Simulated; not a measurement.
# Ta2Ni3Ge: one candidate of a structure search, part 2 of 3

The task: take a trial cell of Ta2Ni3Ge to zero force and stress.

DFT PBE, scalar-relativistic, plane waves, PAW. Earlier steps stand in the parts before.

## 3. A loose first relaxation

input.yaml

```yaml
crystal:
  lattice:
    - [3.87845916, 0.0, 0.0]
    - [-1.93922958, 3.35884416, 0.0]
    - [0.0, 0.0, 7.59826001]
  atoms:
    - { symbol: Ta, position: [0.0, 0.0, 0.32288409] }
    - { symbol: Ta, position: [0.0, 0.0, 0.67711591] }
    - { symbol: Ni, position: [0.5, 0.0, 0.5], spin: 2.0 }
    - { symbol: Ni, position: [0.0, 0.5, 0.5], spin: 2.0 }
    - { symbol: Ni, position: [0.5, 0.5, 0.5], spin: 2.0 }
    - { symbol: Ge, position: [0.0, 0.0, 0.0] }
basis:
  ecutwfc: 420
kpoints:
  mp_grid: { grid: [6, 6, 2] }
hamiltonian:
  xc: pbe
scf:
  occupations: { method: gaussian, width: 0.1 }
  lower_state_search: "off"
output:
  forces: true
  stress: true
  eigenvalues: true
  populations: true
magnetization:
  spin_polarized: true
relax:
  adjacent_minimum: "off"
  f_tol: 0.04
  max_steps: 70
  cell: { stress_tol: 0.4 }
```

The run is started by

```bash
dft run input.yaml --threads 1 --pin off --max-ram 2560MiB --backend cpu --events-out ev --progress --plain --runs-dir out
```

What it wrote:

```text
Warning: RAYON_NUM_THREADS=1 ignored (pool sized by the plan → 1); use --threads N
Engine: dft, x86_64-unknown-linux-gnu
Pseudopotentials: kind: paw
Pseudopotential: Ta, paw, valence charge 13, recommended cutoff 420 eV (normal), Ta.paw
Pseudopotential: Ni, paw, valence charge 18, recommended cutoff 420 eV (normal), Ni.paw
Pseudopotential: Ge, paw, valence charge 14, recommended cutoff 420 eV (normal), Ge.paw
Functional definition: PBE
  parameter kappa = 0.804
  parameter beta = 0.06672455060314922
  exchange = pbe_x(kappa = kappa, mu = beta*pi^2/3)
  correlation = pbe_c(beta = beta)
Crystal: 6 atoms, lattice volume = 98.984 Å³
Basis set: ecut = 420 eV, 1933 PW (Γ), exchange–correlation on 54×54×108 points (8 copies of the dense FFT grid, shifted against one another)
Bands: 60, of which v1, the nominal top of the filled ones, is band 47 counted from 1 (46 counted from 0)
Symmetry: 24 space group operations
Space group: P6/mmm (ITA 191), of the structure as read, at distance tolerance 4.6e-5 Å
Magnetic group: BNS 191.233 (UNI 1463), of the structure as read, at distance tolerance 4.6e-5 Å
k-points: 14 of 72
Non-local potential: Ta, projectors of the file, l = 0: 3, l = 1: 2, l = 2: 2, l = 3: 1
Non-local potential: Ni, projectors of the file, l = 0: 3, l = 1: 2, l = 2: 3, l = 3: 1
Non-local potential: Ge, projectors of the file, l = 0: 2, l = 1: 2, l = 2: 3, l = 3: 1
PAW form: soft (Blöchl's): semilocal exchange-correlation on the pseudo side does not see the compensation charge
PAW one-centre angular grid: Ta, 590 points (default); XC on 64 Gauss nodes
PAW one-centre angular grid: Ni, 590 points (default); XC on 64 Gauss nodes
PAW one-centre angular grid: Ge, 590 points (default); XC on 64 Gauss nodes
Initial density: superposition of atomic densities (chi_scale 0.1, normalization cell)
Starting moments: Σ|m| = 6 μB on 3 of 6 sites
Initial wavefunctions: pseudopotential atomic-orbital guess
Functional: x = pbe(κ = 0.804, μ = 0.2195149727645171), c = pbe(β = 0.06672455060314922)
SCF iter   1: F=—  HF=-41673.330690 eV  |F-HF|=—  |Δ(HF+E_count)|=         —  Δρ=2.28e-1 (↑6.36e-2 ↓2.28e-1)  dr2=8.86e1  dr2_m=1.77e1  M=0.986 μB ∫|m|=1.093 μB  β_m=0.30  ethr=3.10e-3  ⟨swp⟩=6.9  Hψ=6722  notcnv=0  defer=5
preconditioner: auto → Kerker (q_TF=auto, 2.705 Å⁻¹)  [metal: Δε(μ)=0.022 eV  Ē_g=12.554 eV  σ=0.100 eV  W_gap=0.13  n_scr=36 (ndim 8)  ℏωp=27.4 eV  f_vac=0.057  D(μ)=7.31/eV (n_scr^D=80)]
spin=Collinear: Kerker preconditioning applied to the charge; magnetization (m = ρ↑ − ρ↓) channel mixes plain (no charge-response kernel on spin).
SCF iter   2: F=—  HF=-41667.859519 eV  |F-HF|=—  |Δ(HF+E_count)|=    5.47e0  Δρ=1.41e-1 (↑1.41e-1 ↓1.08e-1)  dr2=1.98e1  dr2_m=1.29e1  M=1.579 μB ∫|m|=1.690 μB  β_m=0.30  ethr=3.10e-3  ⟨swp⟩=4.2  Hψ=3889  notcnv=0  defer=130
SCF iter   3: F=—  HF=-41666.131221 eV  |F-HF|=—  |Δ(HF+E_count)|=    1.73e0  Δρ=1.34e-1 (↑1.11e-1 ↓1.34e-1)  dr2=1.69e1  dr2_m=1.32e1  M=1.657 μB ∫|m|=1.745 μB  β_m=0.30  ethr=3.10e-3  ⟨swp⟩=2.2  Hψ=2756  notcnv=0  defer=142
SCF iter   4: F=—  HF=-41664.051749 eV  |F-HF|=—  |Δ(HF+E_count)|=    2.08e0  Δρ=1.23e-1 (↑1.23e-1 ↓6.90e-2)  dr2=3.94e0  dr2_m=8.15e0  M=2.367 μB ∫|m|=2.517 μB  β_m=0.30  ethr=3.10e-3  ⟨swp⟩=4.1  Hψ=3164  notcnv=0  defer=142
SCF iter   5: F=—  HF=-41664.113568 eV  |F-HF|=—  |Δ(HF+E_count)|=   6.18e-2  Δρ=1.36e-1 (↑9.81e-2 ↓1.36e-1)  dr2=2.51e0  dr2_m=1.24e1  M=1.629 μB ∫|m|=1.802 μB  β_m=0.30  ethr=3.10e-3  ⟨swp⟩=3.1  Hψ=2288  notcnv=0  defer=122
SCF iter   6: F=—  HF=-41664.603987 eV  |F-HF|=—  |Δ(HF+E_count)|=   4.90e-1  Δρ=9.38e-2 (↑8.29e-2 ↓9.38e-2)  dr2=2.10e-1  dr2_m=7.07e0  M=1.405 μB ∫|m|=1.577 μB  β_m=0.30  ethr=2.67e-3  ⟨swp⟩=2.1  Hψ=2033  notcnv=0  defer=128
SCF iter   7: F=—  HF=-41665.086108 eV  |F-HF|=—  |Δ(HF+E_count)|=   4.82e-1  Δρ=8.52e-2 (↑5.78e-2 ↓8.52e-2)  dr2=1.13e0  dr2_m=4.62e0  M=1.083 μB ∫|m|=1.246 μB  β_m=0.30  ethr=2.23e-4  ⟨swp⟩=1.8  Hψ=2177  notcnv=0  defer=126
Mixer restart at iter 7: flushing history
spin-set hold released at iteration 7 (the charge has settled, or the pull on large starting moments outlasts its swing): the magnetisation degrees of freedom join the quasi-Newton model from the next iteration; the mixer history was flushed
SCF iter   8: F=—  HF=-41665.328532 eV  |F-HF|=—  |Δ(HF+E_count)|=   2.42e-1  Δρ=6.52e-2 (↑6.52e-2 ↓5.19e-2)  dr2=1.28e-1  dr2_m=3.09e0  M=0.772 μB ∫|m|=0.966 μB  β_m=0.65  ethr=2.23e-4  ⟨swp⟩=2.3  Hψ=2779  notcnv=0  defer=123
SCF iter   9: F=—  HF=-41666.435534 eV  |F-HF|=—  |Δ(HF+E_count)|=    1.11e0  Δρ=7.35e-2 (↑2.56e-2 ↓7.35e-2)  dr2=8.38e0  dr2_m=5.63e-1  M=0.456 μB ∫|m|=0.539 μB  β_m=0.63  ethr=1.36e-4  ⟨swp⟩=3.3  Hψ=4049  notcnv=0  defer=136
SCF iter  10: F=—  HF=-41665.797724 eV  |F-HF|=—  |Δ(HF+E_count)|=   6.38e-1  Δρ=3.33e-3 (↑3.33e-3 ↓3.16e-3)  dr2=2.18e-2  dr2_m=2.90e-3  M=-0.044 μB ∫|m|=0.056 μB  β_m=0.65  ethr=1.36e-4  ⟨swp⟩=3.5  Hψ=4094  notcnv=0  defer=129
SCF iter  11: F=—  HF=-41665.795915 eV  |F-HF|=—  |Δ(HF+E_count)|=   1.81e-3  Δρ=1.35e-3 (↑1.35e-3 ↓1.19e-3)  dr2=7.49e-3  dr2_m=5.22e-4  M=-0.018 μB ∫|m|=0.038 μB  β_m=0.82  ethr=2.32e-5  ⟨swp⟩=1.8  Hψ=2026  notcnv=0  defer=125
SCF iter  12: F=—  HF=-41665.796066 eV  |F-HF|=—  |Δ(HF+E_count)|=   1.51e-4  Δρ=7.33e-4 (↑7.33e-4 ↓5.60e-4)  dr2=2.72e-3  dr2_m=4.62e-5  M=-0.009 μB ∫|m|=0.012 μB  β_m=0.77  ethr=7.97e-6  ⟨swp⟩=2.0  Hψ=2001  notcnv=0  defer=125
SCF iter  13: F=—  HF=-41665.795920 eV  |F-HF|=—  |Δ(HF+E_count)|=   1.46e-4  Δρ=3.91e-4 (↑3.91e-4 ↓2.43e-4)  dr2=6.30e-4  dr2_m=1.05e-5  M=-0.004 μB ∫|m|=0.004 μB  β_m=0.70  ethr=2.89e-6  ⟨swp⟩=2.0  Hψ=1866  notcnv=0  defer=125
SCF iter  14: F=—  HF=-41665.795862 eV  |F-HF|=—  |Δ(HF+E_count)|=   5.78e-5  Δρ=1.39e-4 (↑1.39e-4 ↓1.24e-4)  dr2=1.25e-4  dr2_m=1.39e-6  M=-0.000 μB ∫|m|=0.002 μB  β_m=0.80  ethr=6.70e-7  ⟨swp⟩=2.0  Hψ=2173  notcnv=0  defer=125
SCF iter  15: F=—  HF=-41665.795865 eV  |F-HF|=—  |Δ(HF+E_count)|=   3.05e-6  Δρ=7.60e-5 (↑7.60e-5 ↓4.89e-5)  dr2=1.41e-5  dr2_m=3.85e-7  M=0.000 μB ∫|m|=0.001 μB  β_m=0.89  ethr=1.33e-7  ⟨swp⟩=2.0  Hψ=2113  notcnv=0  defer=125
SCF iter  16: F=—  HF=-41665.795874 eV  |F-HF|=—  |Δ(HF+E_count)|=   9.39e-6  Δρ=1.39e-5 (↑9.29e-6 ↓1.39e-5)  dr2=3.88e-7  dr2_m=2.43e-8  M=0.000 μB ∫|m|=0.000 μB  β_m=0.95  ethr=1.50e-8  ⟨swp⟩=2.0  Hψ=1940  notcnv=0  defer=125
SCF iter  17: F=—  HF=-41665.795874 eV  |F-HF|=—  |Δ(HF+E_count)|=   7.20e-8  Δρ=1.06e-5 (↑9.64e-6 ↓1.06e-5)  dr2=3.50e-7  dr2_m=2.70e-9  M=0.000 μB ∫|m|=0.000 μB  β_m=0.97  ethr=4.13e-10  ⟨swp⟩=2.0  Hψ=2138  notcnv=0  defer=125
iter 18 did not close the SCF: its close was put off for a magnetic moment that had not settled (scf_convergence_deferred on its scf_iter line)
SCF iter  18: F=-41665.795874 eV  HF=-41665.795874 eV  |F-HF|=6.58e-8  |Δ(HF+E_count)|=   1.18e-8  Δρ=4.67e-6 (↑4.67e-6 ↓4.52e-6)  dr2=7.12e-8  dr2_m=1.12e-10  M=0.000 μB ∫|m|=0.000 μB  β_m=0.89  ethr=1.06e-10  ⟨swp⟩=11.9  Hψ=8743  notcnv=0
iter 19 did not close the SCF: its close was put off until two iterations running show no level that it waits for move by more than its bar (scf_convergence_deferred on its scf_iter line)
SCF iter  19: F=-41665.795874 eV  HF=-41665.795874 eV  |F-HF|=1.51e-9  |Δ(HF+E_count)|=   4.98e-9  Δρ=9.29e-7 (↑8.10e-7 ↓9.29e-7)  dr2=3.05e-9  dr2_m=2.62e-11  M=0.000 μB ∫|m|=0.000 μB  β_m=0.94  ethr=7.58e-11  ⟨swp⟩=3.0  Hψ=5035  notcnv=0
SCF iter  20: F=-41665.795874 eV  HF=-41665.795874 eV  |F-HF|=7.28e-12  |Δ(HF+E_count)|=  2.26e-10  Δρ=1.34e-7 (↑1.03e-7 ↓1.34e-7)  dr2=9.07e-11  dr2_m=7.46e-13  M=0.000 μB ∫|m|=0.000 μB  ethr=3.24e-12  ⟨swp⟩=1.1  Hψ=3787  notcnv=0
WARN: the starting moments were not kept: the SCF closed with an absolute magnetisation of 2.5e-6 μB, where they sum to 6 μB in size (3 sites). That is at most 0.1 of that sum. Measured as dr2_m measures the in/out step, that magnetisation stands 3.2e-13 eV from none, at or under the dr2_threshold of 1.0e-7 eV: it is no larger than a step whose dr2_m would equal this threshold. The system may hold no moment; this SCF shows only that its start led to no more than that. To try another start: raise the starting moments (crystal.atoms[].spin, magnetization.per_species, magnetization.initial_magnetization, or on a non-collinear deck that types none of these the spinor_matrix: blocks that start its atoms; where the total moment is fixed, keep their sum and leave initial_magnetization as it is; typed ones take the place of any that the run laid by itself, positive ones on a crystal's lanthanoids without a Hubbard term where scf.initial_density.shell_occupations: [] is typed) or, if the notice of its spin-set hold's release reads "site moments contracting" or "site moments show no strong build", lengthen the hold (scf.mixing.spin_hold: { on: { confirm: 4 } }). Each may lead to a state that holds a moment. A second SCF, from the converged charge density, with the starting moments and any scf.initial_density.shell_occupations laid on it anew, would have followed, and was not run: the deck does not ask for one (magnetization.retry_lost_moments is false, the default). To let it run, set magnetization.retry_lost_moments: true and run the deck again, where that key's refused combinations let it; where memory then withholds it, that run's warning says so.
SCF 1 converged in 20 iterations: F = -41665.795874 eV  dr2 = 9.07e-11
relax step   1: F+E_penalty+E_count = -41665.79587423 eV  Δ(F+E_penalty+E_count) = +0.000e0 eV  max|allowed force component| = 6.239e0 eV/Å  Δτ_max = 0.0000 Å  P = +75.187 GPa  Ω = 98.984 Å³  (20 SCF iters, dr2 threshold 1.00e-7 eV, accepted)
[... from here on, the SCF cycles and remarks between the steps are left out ...]
relax step   2: F+E_penalty+E_count = -41670.72131844 eV  Δ(F+E_penalty+E_count) = -4.925e0 eV  max|allowed force component| = 1.188e0 eV/Å  Δτ_max = 0.0490 Å  P = +33.499 GPa  Ω = 112.317 Å³  energy of the carried Pulay correction = -9.750e-3 eV  (13 SCF iters, dr2 threshold 6.00e-7 eV, accepted)
relax step   3: F+E_penalty+E_count = -41672.73265454 eV  Δ(F+E_penalty+E_count) = -2.011e0 eV  max|allowed force component| = 2.607e-1 eV/Å  Δτ_max = 0.0404 Å  P = +13.950 GPa  Ω = 124.657 Å³  energy of the carried Pulay correction = -1.775e-2 eV  (19 SCF iters, dr2 threshold 6.00e-7 eV, accepted)
relax step   4: F+E_penalty+E_count = -41673.48992974 eV  Δ(F+E_penalty+E_count) = -7.573e-1 eV  max|allowed force component| = 4.343e-1 eV/Å  Δτ_max = 0.0484 Å  P = +3.016 GPa  Ω = 134.153 Å³  energy of the carried Pulay correction = -2.333e-2 eV  (17 SCF iters, dr2 threshold 6.00e-7 eV, accepted)
relax step   5: F+E_penalty+E_count = -41673.53514297 eV  Δ(F+E_penalty+E_count) = -4.521e-2 eV  max|allowed force component| = 1.414e-1 eV/Å  Δτ_max = 0.0022 Å  P = +0.287 GPa  Ω = 136.413 Å³  energy of the carried Pulay correction = -2.460e-2 eV  (17 SCF iters, dr2 threshold 6.00e-7 eV, accepted)
relax step   6: F+E_penalty+E_count = -41673.53591284 eV  Δ(F+E_penalty+E_count) = -7.699e-4 eV  max|allowed force component| = 1.654e-2 eV/Å  Δτ_max = 0.0043 Å  P = +0.031 GPa  Ω = 136.542 Å³  energy of the carried Pulay correction = -2.467e-2 eV  (11 SCF iters, dr2 threshold 6.00e-7 eV, accepted)
relax step   7: F+E_penalty+E_count = -41673.82432119 eV  Δ(F+E_penalty+E_count) = -2.884e-1 eV  max|allowed force component| = 1.603e-3 eV/Å  Δτ_max = 0.0000 Å  P = +3.305 GPa  Ω = 136.542 Å³  stress off target by 4.39e0 GPa  SCF on the basis re-selected at this cell (its energy is not comparable with the rows above)  (12 SCF iters)
relax step   8: F+E_penalty+E_count = -41673.88988791 eV  Δ(F+E_penalty+E_count) = -6.557e-2 eV  max|allowed force component| = 6.780e-2 eV/Å  Δτ_max = 0.0109 Å  P = +0.745 GPa  Ω = 140.297 Å³  energy of the carried Pulay correction = -1.221e-3 eV  (17 SCF iters, dr2 threshold 6.00e-7 eV, accepted)
relax step   9: F+E_penalty+E_count = -41673.89539295 eV  Δ(F+E_penalty+E_count) = -5.505e-3 eV  max|allowed force component| = 4.408e-2 eV/Å  Δτ_max = 0.0078 Å  P = +0.033 GPa  Ω = 141.661 Å³  energy of the carried Pulay correction = -1.775e-3 eV  (19 SCF iters, dr2 threshold 6.00e-7 eV, accepted)
relax step  10: F+E_penalty+E_count = -41673.89550941 eV  Δ(F+E_penalty+E_count) = -1.165e-4 eV  max|allowed force component| = 7.842e-4 eV/Å  Δτ_max = 0.0033 Å  P = +0.056 GPa  Ω = 141.773 Å³  energy of the carried Pulay correction = -1.828e-3 eV  (18 SCF iters, dr2 threshold 1.21e-7 eV, accepted)
relax step  11: F+E_penalty+E_count = -41673.89699576 eV  Δ(F+E_penalty+E_count) = -1.486e-3 eV  max|allowed force component| = 3.567e-4 eV/Å  Δτ_max = 0.0000 Å  P = +0.035 GPa  Ω = 141.773 Å³  stress off target by 8.30e-2 GPa  SCF on the basis re-selected at this cell (its energy is not comparable with the rows above)  (9 SCF iters)
basis re-selected at this cell: Δ(F+E_penalty+E_count) = -1.486e-3 eV, ΔP = -0.022 GPa vs the last step (what re-selecting the basis moved, of the pressure what is left beyond the Pulay correction that the steps carried, after the strain that the cell walked since its last selection, with what the two solves' SCF thresholds leave and, on support functions, any second-order correction that the steps lacked; it is no measure of the basis error at this ecutwfc). This SCF's stress stands 8.30e-2 GPa from its target on what of the cell is left free (relax.cell.stress_tol is 4.00e-1 GPa) and its largest allowed force component is 3.57e-4 eV/Å (relax.f_tol is 4.00e-2 eV/Å): within both
SCF converged after 9 iterations
Magnetization: -0.0006 μB (46.9997 up, 47.0003 down)
Absolute magnetization: 0.0006 μB (∫|ρ↑−ρ↓|, with the PAW one-centre terms)
Spin contamination: 0.0000 ħ² per cell (⟨S²⟩ above its minimum at these occupations)
Per-site moments (μB) at R_I (Å): [(-5.322547438385193e-5, 1.0532182708968112), (-5.322547438380244e-5, 1.05321827089681), (-0.00012535949274255088, 0.9489300858809618), (-0.00012535949274270923, 0.9489300858809618), (-0.00012535949274266567, 0.9489300858809618), (-7.639374336672582e-6, 1.05321827089681)]
Free energy (F): -41673.896996 eV
Harris-Foulkes:  -41673.896996 eV  (|F-HF|=1.18e-9)
Internal energy: -41673.843465 eV  (E = F + TS)
E sigma→0 (E₀):  -41673.870231 eV
Entropy (-TS):   -0.053530 eV (-8.922 meV/atom)
Fermi energy:    8.876690 eV
--- Per-component energies (eV) ---
  E_band       = -1981.922639
  E_kinetic    = 1682.193520
  E_local      = -26785.355205  (includes V_loc(G=0)·N_el)
  E_nonlocal   = 2344.164732
  E_hartree    = 11834.498030
  E_xc         = -761.923356
  E_vxc        = -793.810058  (∫ρ·V_xc dr)
  E_paw        = -23692.825303  (= ΣΔE_a)
  E_vpaw       = -2098.105352  (= ΣTr[D̂ρ^β])
  E_aug_tail   = 0.002027  (compensation charges beyond the density's cutoff)
  E_ewald      = -6294.597909
  E_smearing   = -0.053530  (= −TS)
  E_closure    = -0.000000  (closes the sum)
  Σ components = -41673.896996   (vs F -41673.896996, Δ=0.00e0)
--- Forces (eV/Å), atoms counted from 1 ---
  atom   1  Ta    -0.00000000     0.00000000    -0.00035666
  atom   2  Ta     0.00000000    -0.00000000     0.00035666
  atom   3  Ni    -0.00000000    -0.00000000     0.00000000
  atom   4  Ni     0.00000000     0.00000000     0.00000000
  atom   5  Ni    -0.00000000     0.00000000     0.00000000
  atom   6  Ge     0.00000000    -0.00000000     0.00000000
  max |Σ_I F_I| component: 2.15e-27 eV/Å
--- Stress (GPa, compression-positive) ---
        0.010466       0.000000      -0.000000
        0.000000       0.010466       0.000000
       -0.000000       0.000000       0.083005
  P = ⅓ Tr σ = 0.0346 GPa (0.346 kbar)
--- Band table (eV; the first three rows and the last of 28) ---
  k-point 0 ↑: bands = ["-94.5075", "-94.4611", "-94.4611", "-59.6901", "-59.6228", "-55.1270", "-55.1270", "-55.1234", "-54.9718", "-54.7933", "-54.7933", "-54.6585", "-54.6194", "-54.6194", "-26.4838", "-26.2297", "-26.2297", "-26.1342", "-26.1342", "-25.6616", "-15.0859", "-15.0859", "-14.9824", "-14.9824", "-14.9749", "0.5492", "2.1955", "4.4998", "4.6834", "4.6834", "5.5903", "5.7036", "5.7351", "6.1368", "6.1368", "6.7414", "6.7414", "7.0622", "7.0622", "7.5841", "7.5841", "7.6833", "7.7303", "8.2326", "8.2326", "8.9835", "9.0857", "9.0857", "9.0975", "10.2663", "10.2663", "10.4439", "10.4439", "10.8590", "10.9628", "10.9628", "13.4868", "15.2353", "15.2353", "15.8434"]
[... 3 lines left out ...]
--- Relaxed structure (9 steps of the walk, 9 accepted, 2 SCFs on fresh bases) ---
  F+E_penalty+E_count = -41673.89699576 eV   max|allowed force component| = 3.567e-4 eV/Å   (the final SCF, on the basis selected at the relaxed cell)
  cell:  # Å, volume = 141.7729 Å³
    - [4.60087314366527, 3.552504579896917e-33, -4.036937022610136e-34]
    - [-2.300436571832635, 3.984473022003695, -2.315337959711462e-33]
    - [1.739921214303584e-33, -5.2724885281926805e-33, 7.733606955632522]
  atoms:
    - { symbol: Ta, position: [4.993839500832614e-34, -1.672389489795634e-35, 0.33015078590666125] }
    - { symbol: Ta, position: [1.0973274065323684e-33, 3.846495826529954e-34, 0.6698492140933391] }
    - { symbol: Ni, position: [0.5, -1.385694148687811e-34, 0.5000000000000001] }
    - { symbol: Ni, position: [1.4172869105762022e-34, 0.5, 0.5000000000000001] }
    - { symbol: Ni, position: [0.5, 0.5, 0.5000000000000001] }
    - { symbol: Ge, position: [-1.8221053083406427e-33, -1.7918458819238917e-34, -3.0440714473993677e-19] }
--- Löwdin populations: 6 sites ---
  site symbol       q [e]    m [muB]
     0     Ta     12.7555    -0.0001
     1     Ta     12.7555    -0.0001
     2     Ni     17.7465    -0.0001
     3     Ni     17.7465    -0.0001
     4     Ni     17.7465    -0.0001
     5     Ge     14.4270    -0.0000
  spilling = 0.008751 (of n_electrons = 94.000000)
```

Run time: 6.7 min. Hardware: 1 thread of Intel Xeon at 2.70GHz, shared host; peak memory 0.59 GiB.

Relaxation path:

| step | energy from step 1 (eV/cell) | largest force component (eV/Å) | pressure (GPa) | volume (Å³) |
| --- | --- | --- | --- | --- |
| 1 | 0.0000 | 6.2390 | 75.19 | 98.98 |
| 2 | -4.9254 | 1.1884 | 33.50 | 112.32 |
| 3 | -6.9368 | 0.2607 | 13.95 | 124.66 |
| 4 | -7.6941 | 0.4343 | 3.02 | 134.15 |
| 5 | -7.7393 | 0.1414 | 0.29 | 136.41 |
| 6 | -7.7400 | 0.0165 | 0.03 | 136.54 |
| 7 | -8.0284 | 0.0016 | 3.30 | 136.54 |
| 8 | -8.0940 | 0.0678 | 0.75 | 140.30 |
| 9 | -8.0995 | 0.0441 | 0.03 | 141.66 |
| 10 | -8.0996 | 0.0008 | 0.06 | 141.77 |
| 11 | -8.1011 | 0.0004 | 0.03 | 141.77 |

Step 1 is the start. Steps 7, 11 each repeat the geometry before them on a plane-wave basis chosen anew, so the energy can jump there without any move.

|  | before | after | change |
| --- | --- | --- | --- |
| a (Å) | 3.878 | 4.601 | +18.6 % |
| b (Å) | 3.878 | 4.601 | +18.6 % |
| c (Å) | 7.598 | 7.734 | +1.8 % |
| volume (Å³/atom) | 16.50 | 23.63 | +43.2 % |
| shortest distance (Å) | 1.939 | 2.300 | +18.6 % |
| space group (0.01 Å) | P6/mmm | P6/mmm | same |

Forces and stress were held to the start's 24 operations: a distortion of lower symmetry was not tested.

By site:

| atom | Löwdin electrons |
| --- | --- |
| Ta1 | 12.76 |
| Ta2 | 12.76 |
| Ni3 | 17.75 |
| Ni4 | 17.75 |
| Ni5 | 17.75 |
| Ge6 | 14.43 |

The Löwdin counts miss 0.82 of the 94 electrons, which the atomic orbitals do not span, so they are no charges.

(Continued in part 3 of 3.)
